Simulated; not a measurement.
# Ba4H7F: a short molecular-dynamics run

A trajectory of Ba4H7F, a defect cell with 12 atoms that was not relaxed first: 40 steps of 0.5 fs under a Langevin thermostat at 100 K.

Method: DFT PBE, plane waves, PAW, scalar-relativistic, no spin polarisation.

## Step 1: The structure to begin with

The cell holds 12 atoms (Ba4FH7): a = 6.876 Å, b = 4.188 Å, c = 8.068 Å, α = 92.39°, β = 90.10°, γ = 91.83°.

As a file:

```xyz
12
Lattice="6.8749 -0.1095 -0.0074 -0.0672 4.1865 -0.0883 -0.0086 -0.1665 8.0661" Properties=species:S:1:pos:R:3 pbc="T T T"
H     0.3620    1.0113    1.4092
H     2.9236    2.9172    5.3263
H     3.5364    0.9720    2.5089
H     6.3621    2.9780    6.7518
Ba    1.9352    0.8677    7.1595
Ba    1.5639    3.0265    3.0213
Ba    5.0420    0.8446    5.0196
Ba    5.0330    3.0771    0.8314
H     4.1003    0.8661    7.3389
F     5.9305    2.8423    3.2361
H     0.9194    0.7116    4.6008
H     2.4090    3.1767    0.6837
```

## Step 2: The run

Input file input.yaml:

```yaml
crystal:
  lattice:
    - [6.874915, -0.109455, -0.007422]
    - [-0.067168, 4.18647, -0.088316]
    - [-0.008587, -0.166503, 8.066108]
  atoms:
    - { symbol: H, position: [0.055322, 0.250066, 0.177497] }
    - { symbol: H, position: [0.433277, 0.734752, 0.66878] }
    - { symbol: H, position: [0.517304, 0.258214, 0.314344] }
    - { symbol: H, position: [0.933981, 0.769429, 0.846348] }
    - { symbol: Ba, position: [0.285038, 0.250126, 0.890601] }
    - { symbol: Ba, position: [0.235223, 0.744298, 0.382936] }
    - { symbol: Ba, position: [0.736577, 0.245899, 0.625675] }
    - { symbol: Ba, position: [0.739631, 0.758803, 0.112059] }
    - { symbol: H, position: [0.600085, 0.2589, 0.913233] }
    - { symbol: F, position: [0.870153, 0.717965, 0.409865] }
    - { symbol: H, position: [0.136364, 0.196316, 0.572662] }
    - { symbol: H, position: [0.358068, 0.771882, 0.093547] }
kpoints:
  mp_grid: { grid: [2, 4, 2] }
magnetization:
  spin_polarized: false
scf:
  occupations: { method: fermi_dirac, width: 0.1 }
hamiltonian:
  pseudopotentials: { kind: paw }
  xc: pbe
basis:
  ecutwfc: 420
md:
  timestep: 0.5
  n_steps: 40
  ensemble: nvt_langevin
  temperature: 100.0
  initial_velocities: maxwell_boltzmann
  seed: 763437
```

Command:

```sh
$ dft run input.yaml --threads 2 --pin off --max-ram 2560MiB --backend cpu --events-out ev --progress --plain --runs-dir out
```

Log:

```text
Warning: md: disabling space-group detection — thermal motion breaks the input geometry's symmetry, so no spatial operation reduces the k-mesh or symmetrises the density; time reversal is kept, so that k and −k are solved as one point where they differ and the mesh holds both, and exact exchange and, on two spinor components, a DFT+U term hold to it where the run has them: on two components no moment then forms, and a state that bears one, which a typed moment (crystal.atoms[].spin; refused beside efield: under a hybrid functional) reaches, can lie lower, under hf by electronvolts; crystal.symmetry.detect: false (a key that needs symmetry detection or time reversal refuses this as the deck is read) with time_reversal: false beside it drops time reversal too
Warning: RAYON_NUM_THREADS=2 ignored (pool sized by the plan → 2); use --threads N
Engine: dft, aarch64-unknown-linux-gnu
Pseudopotentials: kind: paw
Pseudopotential: H, paw, valence charge 1, recommended cutoff 420 eV (normal), H.paw
Pseudopotential: Ba, paw, valence charge 10, recommended cutoff 420 eV (normal), Ba.paw
Pseudopotential: F, paw, valence charge 7, recommended cutoff 420 eV (normal), F.paw
Functional definition: PBE
  parameter kappa = 0.804
  parameter beta = 0.06672455060314922
  exchange = pbe_x(kappa = kappa, mu = beta*pi^2/3)
  correlation = pbe_c(beta = beta)
Crystal: 12 atoms, lattice volume = 231.995 Å³
Basis set: ecut = 420 eV, 4517 PW (Γ), exchange–correlation on 96×60×108 points (8 copies of the dense FFT grid, shifted against one another)
Bands: 39, of which v1, the nominal top of the filled ones, is band 27 counted from 1 (26 counted from 0)
Symmetry: 1 space group operations
k-points: 12 of 16 (time reversal used)
Non-local potential: H, projectors of the file, l = 0: 2, l = 1: 1
Non-local potential: Ba, projectors of the file, l = 0: 3, l = 1: 2, l = 2: 2, l = 3: 2
Non-local potential: F, projectors of the file, l = 0: 2, l = 1: 2, l = 2: 1
PAW form: soft (Blöchl's): semilocal exchange-correlation on the pseudo side does not see the compensation charge
PAW one-centre angular grid: H, 110 points (default); XC on 64 Gauss nodes
PAW one-centre angular grid: Ba, 194 points (default); XC on 64 Gauss nodes
PAW one-centre angular grid: F, 110 points (default); XC on 64 Gauss nodes
Initial density: superposition of atomic densities (neutral atoms: chi_scale 0, normalization atom), corrected by the library's trained network
Initial wavefunctions: pseudopotential atomic-orbital guess
Functional: x = pbe(κ = 0.804, μ = 0.2195149727645171), c = pbe(β = 0.06672455060314922)
SCF iter   1: F=—  HF=-24725.150506 eV  |F-HF|=—  |Δ(HF+E_count)|=         —  Δρ=1.48e-3  dr2=5.84e-3  ethr=1.77e-3  ⟨swp⟩=10.0  Hψ=2919  notcnv=0
preconditioner: auto → Resta (q_TF=auto, 2.140 Å⁻¹)  ε∞=2.9  [insulator: Δε(μ)=3.038 eV  Ē_g=11.768 eV  σ=0.100 eV  W_gap=1.00  n_scr=40 (ndim 8)  ℏωp=16.2 eV  f_vac=0.000  D(μ)=0.00/eV (n_scr^D=0)  ε∞_Penn≈2.9]
SCF iter   2: F=—  HF=-24725.153544 eV  |F-HF|=—  |Δ(HF+E_count)|=   3.04e-3  Δρ=1.04e-3  dr2=2.02e-3  ethr=1.08e-5  ⟨swp⟩=2.1  Hψ=845  notcnv=0
SCF iter   3: F=—  HF=-24725.154483 eV  |F-HF|=—  |Δ(HF+E_count)|=   9.39e-4  Δρ=6.03e-4  dr2=5.64e-4  ethr=3.74e-6  ⟨swp⟩=2.0  Hψ=700  notcnv=0
SCF iter   4: F=—  HF=-24725.154752 eV  |F-HF|=—  |Δ(HF+E_count)|=   2.69e-4  Δρ=1.64e-4  dr2=5.48e-5  ethr=1.04e-6  ⟨swp⟩=2.1  Hψ=699  notcnv=0
SCF iter   5: F=—  HF=-24725.154888 eV  |F-HF|=—  |Δ(HF+E_count)|=   1.35e-4  Δρ=2.67e-5  dr2=1.92e-6  ethr=1.01e-7  ⟨swp⟩=2.0  Hψ=705  notcnv=0
SCF iter   6: F=—  HF=-24725.154990 eV  |F-HF|=—  |Δ(HF+E_count)|=   1.02e-4  Δρ=8.31e-6  dr2=1.53e-7  ethr=3.56e-9  ⟨swp⟩=2.3  Hψ=732  notcnv=0
SCF iter   7: F=-24725.154990 eV  HF=-24725.154990 eV  |F-HF|=3.04e-9  |Δ(HF+E_count)|=   1.45e-7  Δρ=1.41e-6  dr2=6.24e-9  ethr=2.22e-11  ⟨swp⟩=4.0  Hψ=1912  notcnv=0
SCF 1 converged in 7 iterations: F = -24725.154990 eV  dr2 = 6.24e-9
md step     0: t =     0.00 fs  T =    91.7 K  F+E_penalty+E_count = -24725.15498998 eV  E_kin = 0.142186 eV  (7 SCF iters)
[... 11 lines left out ...]
md step     1: t =     0.50 fs  T =   101.9 K  F+E_penalty+E_count = -24725.17561533 eV  E_kin = 0.158082 eV  (6 SCF iters)
[... 9 lines left out ...]
md step     2: t =     1.00 fs  T =   120.3 K  F+E_penalty+E_count = -24725.20296312 eV  E_kin = 0.186594 eV  (6 SCF iters)
[... 1 line left out ...]
md step     3: t =     1.50 fs  T =   141.6 K  F+E_penalty+E_count = -24725.23552699 eV  E_kin = 0.219617 eV  (6 SCF iters)
md step     4: t =     2.00 fs  T =   160.4 K  F+E_penalty+E_count = -24725.27114885 eV  E_kin = 0.248768 eV  (6 SCF iters)
md step     5: t =     2.50 fs  T =   182.5 K  F+E_penalty+E_count = -24725.30876636 eV  E_kin = 0.283103 eV  (4 SCF iters)
md step     6: t =     3.00 fs  T =   209.4 K  F+E_penalty+E_count = -24725.34783390 eV  E_kin = 0.324738 eV  (4 SCF iters)
md step     7: t =     3.50 fs  T =   233.4 K  F+E_penalty+E_count = -24725.38683792 eV  E_kin = 0.362073 eV  (4 SCF iters)
md step     8: t =     4.00 fs  T =   250.3 K  F+E_penalty+E_count = -24725.42431996 eV  E_kin = 0.388312 eV  (3 SCF iters)
md step     9: t =     4.50 fs  T =   271.4 K  F+E_penalty+E_count = -24725.45984221 eV  E_kin = 0.421034 eV  (5 SCF iters)
md step    10: t =     5.00 fs  T =   293.8 K  F+E_penalty+E_count = -24725.49307344 eV  E_kin = 0.455683 eV  (7 SCF iters)
md step    11: t =     5.50 fs  T =   300.9 K  F+E_penalty+E_count = -24725.52289354 eV  E_kin = 0.466777 eV  (3 SCF iters)
md step    12: t =     6.00 fs  T =   311.5 K  F+E_penalty+E_count = -24725.54865398 eV  E_kin = 0.483129 eV  (5 SCF iters)
md step    13: t =     6.50 fs  T =   330.7 K  F+E_penalty+E_count = -24725.57038424 eV  E_kin = 0.512914 eV  (4 SCF iters)
md step    14: t =     7.00 fs  T =   348.6 K  F+E_penalty+E_count = -24725.58792191 eV  E_kin = 0.540739 eV  (4 SCF iters)
md step    15: t =     7.50 fs  T =   363.9 K  F+E_penalty+E_count = -24725.60132687 eV  E_kin = 0.564496 eV  (4 SCF iters)
md step    16: t =     8.00 fs  T =   361.6 K  F+E_penalty+E_count = -24725.61069106 eV  E_kin = 0.560888 eV  (5 SCF iters)
md step    17: t =     8.50 fs  T =   354.1 K  F+E_penalty+E_count = -24725.61591036 eV  E_kin = 0.549287 eV  (4 SCF iters)
md step    18: t =     9.00 fs  T =   352.9 K  F+E_penalty+E_count = -24725.61717558 eV  E_kin = 0.547406 eV  (5 SCF iters)
md step    19: t =     9.50 fs  T =   350.5 K  F+E_penalty+E_count = -24725.61505694 eV  E_kin = 0.543744 eV  (4 SCF iters)
md step    20: t =    10.00 fs  T =   350.7 K  F+E_penalty+E_count = -24725.60985271 eV  E_kin = 0.543964 eV  (7 SCF iters)
md step    21: t =    10.50 fs  T =   338.6 K  F+E_penalty+E_count = -24725.60150937 eV  E_kin = 0.525217 eV  (4 SCF iters)
md step    22: t =    11.00 fs  T =   336.7 K  F+E_penalty+E_count = -24725.59034276 eV  E_kin = 0.522288 eV  (4 SCF iters)
md step    23: t =    11.50 fs  T =   324.9 K  F+E_penalty+E_count = -24725.57705823 eV  E_kin = 0.503901 eV  (4 SCF iters)
md step    24: t =    12.00 fs  T =   308.6 K  F+E_penalty+E_count = -24725.56212071 eV  E_kin = 0.478667 eV  (4 SCF iters)
md step    25: t =    12.50 fs  T =   301.8 K  F+E_penalty+E_count = -24725.54578482 eV  E_kin = 0.468079 eV  (4 SCF iters)
md step    26: t =    13.00 fs  T =   291.2 K  F+E_penalty+E_count = -24725.52841701 eV  E_kin = 0.451664 eV  (4 SCF iters)
md step    27: t =    13.50 fs  T =   269.9 K  F+E_penalty+E_count = -24725.51072171 eV  E_kin = 0.418677 eV  (5 SCF iters)
md step    28: t =    14.00 fs  T =   256.3 K  F+E_penalty+E_count = -24725.49346681 eV  E_kin = 0.397570 eV  (3 SCF iters)
md step    29: t =    14.50 fs  T =   242.5 K  F+E_penalty+E_count = -24725.47633755 eV  E_kin = 0.376162 eV  (3 SCF iters)
md step    30: t =    15.00 fs  T =   223.9 K  F+E_penalty+E_count = -24725.45973611 eV  E_kin = 0.347222 eV  (6 SCF iters)
md step    31: t =    15.50 fs  T =   213.8 K  F+E_penalty+E_count = -24725.44447874 eV  E_kin = 0.331645 eV  (4 SCF iters)
md step    32: t =    16.00 fs  T =   205.1 K  F+E_penalty+E_count = -24725.43053772 eV  E_kin = 0.318148 eV  (4 SCF iters)
md step    33: t =    16.50 fs  T =   190.7 K  F+E_penalty+E_count = -24725.41827865 eV  E_kin = 0.295789 eV  (3 SCF iters)
md step    34: t =    17.00 fs  T =   187.0 K  F+E_penalty+E_count = -24725.40768098 eV  E_kin = 0.290108 eV  (3 SCF iters)
md step    35: t =    17.50 fs  T =   187.1 K  F+E_penalty+E_count = -24725.39838964 eV  E_kin = 0.290170 eV  (4 SCF iters)
md step    36: t =    18.00 fs  T =   174.8 K  F+E_penalty+E_count = -24725.39079934 eV  E_kin = 0.271125 eV  (3 SCF iters)
md step    37: t =    18.50 fs  T =   167.5 K  F+E_penalty+E_count = -24725.38520701 eV  E_kin = 0.259815 eV  (4 SCF iters)
md step    38: t =    19.00 fs  T =   163.4 K  F+E_penalty+E_count = -24725.38193313 eV  E_kin = 0.253502 eV  (4 SCF iters)
md step    39: t =    19.50 fs  T =   163.4 K  F+E_penalty+E_count = -24725.38104175 eV  E_kin = 0.253401 eV  (4 SCF iters)
[... 9 lines left out ...]
md step    40: t =    20.00 fs  T =   167.5 K  F+E_penalty+E_count = -24725.38248287 eV  E_kin = 0.259785 eV  (6 SCF iters)
SCF converged after 6 iterations
Free energy (F): -24725.382483 eV
Harris-Foulkes:  -24725.382483 eV  (|F-HF|=4.31e-9)
Internal energy: -24725.382482 eV  (E = F + TS)
E sigma→0 (E₀):  -24725.382482 eV
Entropy (-TS):   -0.000001 eV (-0.000 meV/atom)
Fermi energy:    6.195622 eV
--- Per-component energies (eV) ---
  E_band       = -310.759942
  E_kinetic    = 971.955188
  E_local      = -2162.889237  (includes V_loc(G=0)·N_el)
  E_nonlocal   = 309.891268
  E_hartree    = 755.343739
  E_xc         = -816.536224
  E_vxc        = -727.729454  (∫ρ·V_xc dr)
  E_paw        = -21106.520081  (= ΣΔE_a)
  E_vpaw       = -212.668478  (= ΣTr[D̂ρ^β])
  E_aug_tail   = -0.005908  (compensation charges beyond the density's cutoff)
  E_ewald      = -2676.621227
  E_smearing   = -0.000001  (= −TS)
  E_closure    = 0.000000  (closes the sum)
  Σ components = -24725.382483   (vs F -24725.382483, Δ=0.00e0)
--- Forces (eV/Å), atoms counted from 1 ---
  atom   1  H      0.14501202    -0.03179287     0.26131186
  atom   2  H     -0.31903873    -0.07590190    -0.04049486
  atom   3  H     -0.05333604     0.15610159     0.00253024
  atom   4  H     -0.03216008    -0.02405899     0.10083722
  atom   5  Ba    -0.53582734    -0.17592714    -0.12331551
  atom   6  Ba    -0.23078982    -0.07873535     0.08304038
  atom   7  Ba     1.15028072     0.05941988    -0.28958323
  atom   8  Ba     0.36857209     0.16702693    -0.13266400
  atom   9  H     -0.57518983    -0.01104264    -0.33113887
  atom  10  F     -0.04179183     0.17512715     0.39541101
  atom  11  H      0.18822486    -0.24249322    -0.34525377
  atom  12  H     -0.06399750     0.08227803     0.41930700
  max |Σ_I F_I| component: 4.15e-5 eV/Å
--- MD trajectory: 40 steps, t = 0.0 → 20.0 fs ---
  final state: T = 167.5 K   F+E_penalty+E_count = -24725.38248287 eV   E_kin = 0.259785 eV
```

Wall time 80 s (2 threads of Arm Neoverse V2, shared host); peak memory 0.48 GiB.

## Step 3: Frames and traces

The trajectory, every 3 steps (energies from step 0); msd is the mean square displacement from the start, the centre of mass held:

```tsv
time (fs)	T (K)	potential energy change (meV/atom)	msd H (Å²)	msd F (Å²)	msd Ba (Å²)
0.0	92	0.0	0.000	0.000	0.000
1.5	142	-6.7	0.001	0.000	0.000
3.0	209	-16.1	0.003	0.000	0.000
4.5	271	-25.4	0.009	0.000	0.000
6.0	311	-32.8	0.020	0.001	0.000
7.5	364	-37.2	0.037	0.001	0.000
9.0	353	-38.5	0.059	0.001	0.000
10.5	339	-37.2	0.086	0.002	0.000
12.0	309	-33.9	0.116	0.003	0.000
13.5	270	-29.6	0.147	0.003	0.001
15.0	224	-25.4	0.177	0.004	0.001
16.5	191	-21.9	0.203	0.006	0.001
18.0	175	-19.7	0.224	0.007	0.001
19.5	163	-18.8	0.239	0.008	0.001
20.0	167	-19.0	0.242	0.009	0.001
```

time (fs), T (K) and a bar:
```
      0.0         92 
      1.0        120 ###
      1.5        142 ######
      2.5        183 ##########
      3.5        233 ################
      4.5        271 ####################
      5.0        294 ######################
      6.0        311 ########################
      7.0        349 #############################
      8.0        362 ##############################
      8.5        354 #############################
      9.5        351 #############################
     10.5        339 ###########################
     11.5        325 ##########################
     12.0        309 ########################
     13.0        291 ######################
     14.0        256 ##################
     15.0        224 ###############
     15.5        214 ##############
     16.5        191 ###########
     17.5        187 ###########
     18.5        168 ########
     19.0        163 ########
     20.0        167 ########
```

## Step 4: Frames from the trajectory

Extended XYZ, with forces in eV/Å:

```xyz
12
Lattice="6.875 -0.109 -0.007 -0.067 4.186 -0.088 -0.009 -0.167 8.066" Properties=species:S:1:pos:R:3:forces:R:3 pbc="T T T" time_fs=2.5 T=183 dE=-0.1538
H     0.343    1.020    1.384   -0.124   -0.039   -0.177
H     2.963    2.911    5.333    0.390    0.051    0.199
H     3.523    0.939    2.523    0.147   -0.042    0.094
H     6.393    2.981    6.752    0.092   -0.067   -0.370
Ba    1.932    0.867    7.158   -1.812   -0.097    0.080
Ba    1.565    3.025    3.025   -0.053   -0.297   -0.025
Ba    5.040    0.848    5.019    0.837   -0.033   -0.814
Ba    5.038    3.076    0.831    0.056    0.083    0.371
H     4.175    0.874    7.355    0.980   -0.047    0.339
F     5.922    2.846    3.234   -0.567    0.124    0.525
H     0.888    0.708    4.617   -0.041    0.428    0.247
H     2.428    3.163    0.660    0.097   -0.065   -0.469
12
Lattice="6.875 -0.109 -0.007 -0.067 4.186 -0.088 -0.009 -0.167 8.066" Properties=species:S:1:pos:R:3:forces:R:3 pbc="T T T" time_fs=5.0 T=294 dE=-0.3381
H     0.317    1.025    1.350   -0.056   -0.027   -0.122
H     3.023    2.913    5.350    0.283    0.049    0.149
H     3.520    0.902    2.535    0.095   -0.005    0.100
H     6.427    2.986    6.731    0.092   -0.070   -0.308
Ba    1.928    0.867    7.157   -1.300   -0.116    0.105
Ba    1.565    3.024    3.028   -0.080   -0.271   -0.047
Ba    5.038    0.850    5.018    0.874   -0.040   -0.790
Ba    5.042    3.075    0.831    0.134    0.116    0.278
H     4.306    0.878    7.389    0.380   -0.079    0.268
F     5.911    2.849    3.232   -0.476    0.119    0.525
H     0.860    0.727    4.644    0.036    0.368    0.156
H     2.451    3.148    0.608    0.017   -0.045   -0.315
12
Lattice="6.875 -0.109 -0.007 -0.067 4.186 -0.088 -0.009 -0.167 8.066" Properties=species:S:1:pos:R:3:forces:R:3 pbc="T T T" time_fs=7.5 T=364 dE=-0.4463
H     0.286    1.031    1.306    0.025   -0.015   -0.045
H     3.101    2.921    5.381    0.149    0.043    0.082
H     3.518    0.869    2.550    0.031    0.028    0.102
H     6.463    2.995    6.692    0.081   -0.073   -0.225
Ba    1.924    0.868    7.156   -0.944   -0.134    0.099
Ba    1.565    3.023    3.032   -0.114   -0.225   -0.040
Ba    5.036    0.853    5.017    0.916   -0.035   -0.709
Ba    5.047    3.074    0.830    0.229    0.171    0.177
H     4.454    0.884    7.438   -0.075   -0.130    0.144
F     5.901    2.851    3.232   -0.374    0.123    0.515
H     0.836    0.771    4.680    0.124    0.266    0.024
H     2.473    3.135    0.535   -0.049   -0.019   -0.124
12
Lattice="6.875 -0.109 -0.007 -0.067 4.186 -0.088 -0.009 -0.167 8.066" Properties=species:S:1:pos:R:3:forces:R:3 pbc="T T T" time_fs=10.0 T=351 dE=-0.4549
H     0.257    1.037    1.259    0.106   -0.004    0.044
H     3.188    2.940    5.421    0.009    0.021    0.022
H     3.517    0.838    2.569   -0.032    0.061    0.100
H     6.501    3.000    6.647    0.062   -0.075   -0.147
Ba    1.920    0.869    7.154   -0.759   -0.160    0.074
Ba    1.565    3.022    3.036   -0.162   -0.180   -0.010
Ba    5.034    0.856    5.016    0.965   -0.018   -0.581
Ba    5.052    3.072    0.830    0.306    0.226    0.091
H     4.595    0.880    7.500   -0.349   -0.171   -0.028
F     5.890    2.853    3.233   -0.269    0.131    0.503
H     0.817    0.833    4.723    0.202    0.150   -0.124
H     2.489    3.120    0.462   -0.080    0.020    0.055
12
Lattice="6.875 -0.109 -0.007 -0.067 4.186 -0.088 -0.009 -0.167 8.066" Properties=species:S:1:pos:R:3:forces:R:3 pbc="T T T" time_fs=12.5 T=302 dE=-0.3908
H     0.238    1.044    1.219    0.167    0.001    0.129
H     3.275    2.956    5.460   -0.124   -0.004   -0.018
H     3.510    0.805    2.597   -0.076    0.094    0.085
H     6.543    3.001    6.603    0.038   -0.071   -0.076
Ba    1.915    0.870    7.153   -0.676   -0.197    0.021
Ba    1.564    3.021    3.040   -0.211   -0.151    0.025
Ba    5.032    0.859    5.014    1.025    0.004   -0.459
Ba    5.057    3.072    0.830    0.359    0.260    0.021
H     4.712    0.871    7.556   -0.493   -0.187   -0.181
F     5.877    2.856    3.235   -0.177    0.142    0.483
H     0.806    0.905    4.759    0.255    0.034   -0.248
H     2.504    3.103    0.390   -0.088    0.074    0.219
12
Lattice="6.875 -0.109 -0.007 -0.067 4.186 -0.088 -0.009 -0.167 8.066" Properties=species:S:1:pos:R:3:forces:R:3 pbc="T T T" time_fs=15.0 T=224 dE=-0.3047
H     0.232    1.061    1.192    0.196   -0.007    0.191
H     3.348    2.973    5.499   -0.226   -0.036   -0.042
H     3.498    0.779    2.628   -0.092    0.123    0.060
H     6.582    2.992    6.550    0.008   -0.059   -0.004
Ba    1.910    0.871    7.152   -0.633   -0.224   -0.044
Ba    1.563    3.020    3.043   -0.248   -0.134    0.059
Ba    5.031    0.861    5.012    1.086    0.030   -0.361
Ba    5.063    3.071    0.830    0.380    0.262   -0.042
H     4.798    0.853    7.601   -0.558   -0.164   -0.293
F     5.863    2.859    3.237   -0.110    0.154    0.458
H     0.813    0.971    4.783    0.268   -0.062   -0.334
H     2.514    3.094    0.329   -0.071    0.116    0.353
12
Lattice="6.875 -0.109 -0.007 -0.067 4.186 -0.088 -0.009 -0.167 8.066" Properties=species:S:1:pos:R:3:forces:R:3 pbc="T T T" time_fs=17.5 T=187 dE=-0.2434
H     0.242    1.082    1.172    0.188   -0.019    0.237
H     3.399    2.985    5.530   -0.288   -0.057   -0.048
H     3.487    0.760    2.656   -0.086    0.144    0.034
H     6.616    2.979    6.500   -0.015   -0.040    0.054
Ba    1.905    0.871    7.151   -0.591   -0.211   -0.095
Ba    1.560    3.018    3.047   -0.252   -0.111    0.077
Ba    5.030    0.865    5.010    1.131    0.047   -0.307
Ba    5.068    3.070    0.831    0.382    0.218   -0.091
H     4.856    0.828    7.628   -0.581   -0.090   -0.346
F     5.850    2.862    3.241   -0.067    0.165    0.431
H     0.837    1.034    4.786    0.242   -0.156   -0.361
H     2.524    3.097    0.298   -0.064    0.111    0.416
12
Lattice="6.875 -0.109 -0.007 -0.067 4.186 -0.088 -0.009 -0.167 8.066" Properties=species:S:1:pos:R:3:forces:R:3 pbc="T T T" time_fs=20.0 T=167 dE=-0.2275
H     0.260    1.103    1.160    0.145   -0.032    0.261
H     3.430    2.996    5.552   -0.319   -0.076   -0.040
H     3.468    0.754    2.688   -0.053    0.156    0.003
H     6.645    2.970    6.458   -0.032   -0.024    0.101
Ba    1.900    0.871    7.150   -0.536   -0.176   -0.123
Ba    1.557    3.016    3.050   -0.231   -0.079    0.083
Ba    5.030    0.869    5.007    1.150    0.059   -0.290
Ba    5.074    3.070    0.832    0.369    0.167   -0.133
H     4.880    0.806    7.630   -0.575   -0.011   -0.331
F     5.837    2.865    3.246   -0.042    0.175    0.395
H     0.875    1.085    4.776    0.188   -0.242   -0.345
H     2.531    3.105    0.298   -0.064    0.082    0.419
```

## Step 5: What came out

| quantity | value |
| --- | --- |
| length | 40 steps of 0.5 fs |
| temperature, first and last step | 92 and 167 K |
| temperature, second half | mean 241 K, from 163 to 351 K |
| potential energy, second half | -27 meV/atom from the start |
| mean square displacement, second half | H 0.170, F 0.005, Ba 0.001 Å² |
| bonds among non-metal atoms formed or broken | 0 |

What this shows: Against a set 100 K the second half averages 241 K, going from 351 to 167 K over that half; the potential energy of that half lies 27 meV/atom under the start, and the run is not yet in equilibrium. The farthest move is 0.84 Å against a typical spacing of 2.5 Å: a large displacement, and the run is too short to tell whether atoms leave their places. 20 fs on 12 atoms is far too short and small for converged averages. The nuclei move classically, without zero-point motion, which matters most for hydrogen. The k-mesh is coarse.
